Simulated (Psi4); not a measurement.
**MN15/def2-TZVP (density fitting with cc-pvtz-jkfit, sweep point 4) run of SiH2Br2 (dibromosilane)**

Aim: the vertical ionisation energy of SiH2Br2 (dibromosilane) at MN15/def2-TZVP (density fitting with cc-pvtz-jkfit, sweep point 4), from 2 runs. 

Program for the calculation: Psi4 1.11.

8 further runs of the same task are left out: 2 for a known fault of the program, 4 that didn't finish, 2 set aside as unsound or not needed.

## Step 1: Starting point

SiH2Br2 has 5 atoms, charge 0, and is taken as a singlet. As SMILES, `Br[SiH2]Br`. The coordinates come from a PBE0-D4/def2-TZVP relaxation.

Bond lengths: Br1–Si2 2.207 Å, Si2–Br3 2.207 Å, Si2–H4 1.476 Å, Si2–H5 1.476 Å. Angles: Br1–Si2–Br3 110.8°, Br1–Si2–H4 108.4°, Br1–Si2–H5 108.4°, Br3–Si2–H4 108.4°, Br3–Si2–H5 108.4°, H4–Si2–H5 112.5°.

## Step 2: The energy at MN15/def2-TZVP (density fitting with cc-pvtz-jkfit, sweep point 4)

job.in

```
memory 1600 mb

molecule {
  Br    -1.672690    -1.239290     0.362310
  Si     0.158230    -0.046290     0.054680
  Br    -0.295570     1.814160    -1.042010
  H      1.103430    -0.843230    -0.751710
  H      0.706590     0.314640     1.376730
  units angstrom
  symmetry c1
}

set {
  reference rks
  puream true
  scf_type df
  dft_radial_points 99
  dft_spherical_points 590
  df_basis_scf cc-pvtz-jkfit
}

e_tot, wfn = energy('mn15/def2-TZVP', return_wfn=True)
```

Command:

```sh
$ psi4 -n 1 job.in job.out
```

job.out:

```text
[...]
  Running in c1 symmetry.
[...]
  Nuclear repulsion =  448.279262821226382
[...]
  Multiplicity = 1
[...]
  Nalpha       = 43
  Nbeta        = 43
[...]
    Number of basis functions: 145
[...]
   @DF-RKS iter   1: -5439.03672055788229   -2.38733e+00   1.45867e-02 ADIIS/DIIS
[...]
   @DF-RKS iter   8: -5439.65745890813378   -4.21660e-08   3.44851e-07 DIIS
[...]
    Orbital Energies [Eh]
    ---------------------
    Doubly Occupied:
       1A   -480.027454     2A   -480.027442     3A    -65.337589
       4A    -61.278002     5A    -61.277983     6A    -55.928398
       7A    -55.928386     8A    -55.924724     9A    -55.924713
      10A    -55.924538    11A    -55.924527    12A     -8.302010
      13A     -8.301996    14A     -6.401709    15A     -6.401698
      16A     -6.393751    17A     -6.393741    18A     -6.393306
      19A     -6.393295    20A     -5.228689    21A     -3.753101
      22A     -3.751039    23A     -3.747890    24A     -2.693498
      25A     -2.693487    26A     -2.691294    27A     -2.691283
      28A     -2.690953    29A     -2.690942    30A     -2.684665
      31A     -2.684662    32A     -2.684655    33A     -2.684651
      34A     -0.839744    35A     -0.816009    36A     -0.581972
[...]
  @DF-RKS Final Energy: -5439.65745890813378
   => Energetics <=
    Nuclear Repulsion Energy =            448.2792628212263821
    One-Electron Energy =               -8458.4831353979607229
    Two-Electron Energy =                2687.2723406742875341
    DFT Exchange-Correlation Energy =    -116.7259270056872822
    Empirical Dispersion Energy =           0.0000000000000000
    VV10 Nonlocal Energy =                  0.0000000000000000
    Total Energy =                      -5439.6574589081337763
[...]
 Multipole Moments:
 ------------------------------------------------------------------------------------
     Multipole            Electronic (a.u.)      Nuclear  (a.u.)        Total (a.u.)
 ------------------------------------------------------------------------------------
 L = 1.  Multiply by 2.5417464519 to convert [e a0] to [Debye]
 Dipole X            :         -6.0399042            6.4150284            0.3751241
 Dipole Y            :          1.7640202           -1.8737448           -0.1097246
 Dipole Z            :         -2.0857288            2.2153550            0.1296262
 Magnitude           :                                                    0.4117773
[...]
```

Wall time 30 s (1 thread of Intel Xeon at 2.70GHz, shared host); peak memory 1.4 GiB.

## Step 3: The doublet cation, same level

br2h2si.inp

```
memory 1600 MB

molecule geom {
  1 2
  Br    -1.672690    -1.239290     0.362310
  Si     0.158230    -0.046290     0.054680
  Br    -0.295570     1.814160    -1.042010
  H      1.103430    -0.843230    -0.751710
  H      0.706590     0.314640     1.376730
  symmetry c1
}

set globals {
  basis def2-TZVP
  reference uks
  puream true
  scf_type df
  dft_radial_points 99
  dft_spherical_points 590
  df_basis_scf cc-pvtz-jkfit
  maxiter 100
}

energy_value, wavefunction = energy('mn15', return_wfn=True)
```

Command:

```sh
$ psi4 -n 1 br2h2si.inp br2h2si.out
```

br2h2si.out:

```text
[...]
  Running in c1 symmetry.
[...]
  Nuclear repulsion =  448.279262821226382
[...]
  Multiplicity = 2
[...]
  Nalpha       = 43
  Nbeta        = 42
[...]
    Number of basis functions: 145
[...]
   @DF-UKS iter   1: -5438.72074004083515   -2.07135e+00   1.40945e-02 DIIS/ADIIS
[...]
   @DF-UKS iter  10: -5439.25944107459691   -1.71285e-07   5.46543e-07 DIIS
[...]
   @S^2 Observed:                7.551220037E-01
[...]
    Orbital Energies [Eh]
    ---------------------
    Alpha Occupied:
       1A   -480.270571     2A   -480.270530     3A    -65.553761
       4A    -61.520137     5A    -61.520093     6A    -56.169218
       7A    -56.169178     8A    -56.168807     9A    -56.168764
      10A    -56.165217    11A    -56.165177    12A     -8.542567
      13A     -8.542525    14A     -6.640022    15A     -6.639976
      16A     -6.639655    17A     -6.639618    18A     -6.630828
      19A     -6.630789    20A     -5.445964    21A     -3.969995
      22A     -3.968177    23A     -3.965410    24A     -2.934236
      25A     -2.934193    26A     -2.934078    27A     -2.934036
      28A     -2.927335    29A     -2.927298    30A     -2.927121
      31A     -2.927077    32A     -2.924988    33A     -2.924948
      34A     -1.072398    35A     -1.050206    36A     -0.803097
[...]
  @DF-UKS Final Energy: -5439.25944107459691
   => Energetics <=
    Nuclear Repulsion Energy =            448.2792628212263821
    One-Electron Energy =               -8438.3860921933810459
    Two-Electron Energy =                2667.3818623142719844
    DFT Exchange-Correlation Energy =    -116.5344740167150945
    Empirical Dispersion Energy =           0.0000000000000000
    VV10 Nonlocal Energy =                  0.0000000000000000
    Total Energy =                      -5439.2594410745969071
[...]
 Multipole Moments:
 ------------------------------------------------------------------------------------
     Multipole            Electronic (a.u.)      Nuclear  (a.u.)        Total (a.u.)
 ------------------------------------------------------------------------------------
 L = 1.  Multiply by 2.5417464519 to convert [e a0] to [Debye]
 Dipole X            :         -5.5395013            6.4150284            0.8755271
 Dipole Y            :          1.6184768           -1.8737448           -0.2552680
 Dipole Z            :         -1.9132539            2.2153550            0.3021011
 Magnitude           :                                                    0.9607156
[...]
```

It took 60 s on 1 thread of Intel Xeon at 2.70GHz, shared host; peak memory 1.4 GiB.

## Step 4: What came out

Level: MN15/def2-TZVP (density fitting with cc-pvtz-jkfit, sweep point 4).

| quantity | value |
| --- | --- |
| singlet SiH2Br2: total energy | -5439.65746 Eh |
| singlet SiH2Br2: dipole moment | 1.05 D |
| singlet SiH2Br2: HOMO energy | -9.33 eV |
| singlet SiH2Br2: LUMO energy | -0.06 eV |
| singlet SiH2Br2: HOMO–LUMO gap | 9.27 eV |
| doublet cation: total energy | -5439.25944 Eh |
| doublet cation: HOMO energy (highest over α and β) | -14.49 eV |
| doublet cation: LUMO energy (lowest over α and β) | -12.33 eV |
| doublet cation: ⟨S²⟩ | 0.755 |
| vertical ionisation energy (to the doublet cation) | 10.831 eV |

What this shows: Removing an electron at fixed nuclei costs 10.83 eV (250 kcal/mol). −ε(HOMO) before ionisation, 9.33 eV, is 1.50 eV below this ionisation energy.
